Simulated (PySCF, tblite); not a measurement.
**C₃H₈AsBO: geometry, infrared bands and NMR shifts**

What infrared bands and NMR shifts should C₃H₈AsBO (`CO/C=C\B[AsH2]`) show?

Computed with tblite 0.8.0 and PySCF 2.14.0, with density-fitted response routines of our own, on a single molecule in the gas phase. Atoms are numbered from 0 throughout.

**1. Starting geometry**

14 atoms, charge 0, multiplicity 1; geometry from: force field or distance geometry start.

Bonds of the start (Å): C0–O1 1.40, O1–C2 1.38, C2–C3 1.33, C3–B4 1.57, B4–As5 2.04, C0–H6 1.09, C0–H7 1.13, C0–H8 1.11, C2–H9 1.11, C3–H10 1.08, B4–H11 1.19, As5–H12 1.56, As5–H13 1.58.

**2. Optimising the geometry with GFN2-xTB**

Job settings and geometry (Å):

```
{"job": {"kind": "relax", "xc": "GFN2-xTB", "basis": "xTB"}, "charge": 0, "multiplicity": 1}
C     -2.325700     0.031900    -0.691800
O     -1.354600    -0.137000     0.295800
C     -0.760400     0.842200     1.060900
C      0.549400     0.985600     1.216300
B      1.423700    -0.097900     0.494800
As     2.741200     0.411800    -0.976200
H     -2.668300    -0.882100    -1.181400
H     -1.869000     0.734600    -1.449200
H     -3.185600     0.566800    -0.236300
H     -1.447900     1.562300     1.549900
H      0.980300     1.766100     1.823200
H      0.991800    -1.210600     0.523200
H      2.709000    -0.726600    -2.047600
H      4.215500     0.432300    -0.403900
```

On the command line:

```bash
> OMP_NUM_THREADS=1 python probes_run.py task.json out
```

The driver reads the jobs from task.json and runs them one after another.

**Question.** This job is followed by: GFN2-xTB harmonic vibrations, gas phase; GIAO PBE0/pcSseg-1 NMR shielding, non-relativistic, gas phase. What will the session give for the following? strongest single infrared mode (GFN2-xTB); zero-point energy (GFN2-xTB); 13C shifts against TMS (PBE0/pcSseg-1); 1H shifts against TMS (PBE0/pcSseg-1, means over atoms taken as alike); 17O shifts against H2O (PBE0/pcSseg-1); 11B shifts against BF3·OEt2 (PBE0/pcSseg-1); 75As shifts against AsH3 (PBE0/pcSseg-1).

**Answer**, as computed:

```
                                                              quantity                             value
                             strongest single infrared mode (GFN2-xTB)             1898 cm⁻¹, 814 km/mol
                                          zero-point energy (GFN2-xTB)                     62.2 kcal/mol
                                13C shifts against TMS (PBE0/pcSseg-1)            170.0, 121.7, 61.0 ppm
1H shifts against TMS (PBE0/pcSseg-1, means over atoms taken as alike)  8.83, 6.66, 6.10, 3.97, 2.80 ppm
                                17O shifts against H2O (PBE0/pcSseg-1)                         143.1 ppm
                           11B shifts against BF3·OEt2 (PBE0/pcSseg-1)                          80.3 ppm
                              75As shifts against AsH3 (PBE0/pcSseg-1)                           200 ppm
```

**Reading.** The optimisation took 158 steps and gained 1.289 eV; among the close pairs (by a distance rule), As5–H13 changed most, from 1.582 to 1.505 Å. All 36 modes are real, so the xTB geometry is a minimum. The strongest single mode, at 1898 cm⁻¹, moves mainly H12. Unscaled tight-binding wavenumbers are off by several per cent, some by more. Its intensities can rank the bands wrongly. C2 (alkene carbon bearing oxygen) lies farthest downfield among carbon, at 170.0 ppm; an sp2 carbon further deshielded by the attached heteroatom. At PBE0/pcSseg-1: Shielding is most anisotropic at As5 (span 280 ppm, paramagnetic term -1091 ppm). Spin-orbit coupling is left out, which matters for shieldings and couplings at and beside the heavy atoms.

Wall times with 14 atoms in the input: PBE0/pcSseg-1 NMR shielding in PySCF, 24 s, on one thread of Arm Neoverse V1. The hosts were shared with other jobs, which can slow a run.
